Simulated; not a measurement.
# InRu3: the cost of one run

Computed with an electronic-structure code (DFT PBE, scalar-relativistic, plane waves, PAW, unless a step's input says otherwise).

### Step 1. Starting point

The structure is cubic, space group Fm-3m (No. 225). The conventional cell has a = 6.607 Å, b = 6.607 Å, c = 6.607 Å, α = 90.00°, β = 90.00°, γ = 90.00°. In (site symmetry m-3m) is surrounded by 8 Ru at 2.86 Å. Ru (site symmetry m-3m) is surrounded by 8 Ru at 2.86 Å. Ru (site symmetry -43m) is surrounded by 4 In at 2.86 Å and 4 Ru at 2.86 Å.

As a file:

```cif
data_structure
_symmetry_space_group_name_H-M 'P 1'
_symmetry_Int_Tables_number 1
_cell_length_a 4.6721
_cell_length_b 4.6721
_cell_length_c 4.6721
_cell_angle_alpha 60.000
_cell_angle_beta 60.000
_cell_angle_gamma 60.000
_cell_volume 72.11
loop_
_atom_site_label
_atom_site_type_symbol
_atom_site_fract_x
_atom_site_fract_y
_atom_site_fract_z
_atom_site_occupancy
In1 In 0.00000 0.00000 0.00000 1
Ru1 Ru 0.50000 0.50000 0.50000 1
Ru2 Ru 0.25000 0.25000 0.25000 1
Ru3 Ru 0.75000 0.75000 0.75000 1
```

This is candidate A: BiF3 (D0_3) type (Fm-3m, No. 225).

(A quick probe on a coarse mesh, which set the mesh and smearing, is not shown.)

### Step 3. A loose first relaxation (candidate A)

Input file input.yaml:

```yaml
crystal:
  lattice:
    - [0.0, 3.3036454853, 3.3036454853]
    - [3.3036454853, 0.0, 3.3036454853]
    - [3.3036454853, 3.3036454853, 0.0]
  atoms:
    - { symbol: In, position: [0.0, 0.0, 0.0] }
    - { symbol: Ru, position: [0.5, 0.5, 0.5] }
    - { symbol: Ru, position: [0.25, 0.25, 0.25] }
    - { symbol: Ru, position: [0.75, 0.75, 0.75] }
basis:
  ecutwfc: 420
kpoints:
  mp_grid: { grid: [4, 4, 4] }
hamiltonian:
  xc: pbe
scf:
  occupations: { method: gaussian, width: 0.1 }
  lower_state_search: "off"
output:
  forces: true
  stress: true
  eigenvalues: true
relax:
  adjacent_minimum: "off"
  f_tol: 0.04
  max_steps: 70
  cell: { stress_tol: 0.4 }
```

On the command line:

```bash
$ dft run input.yaml --threads 1 --pin off --max-ram 2560MiB --backend cpu --events-out ev --progress --plain --runs-dir out
```

What time and memory should one allow on 1 thread of Arm Neoverse V1, shared host?

About 4.7 s, with a peak of 0.33 GiB.
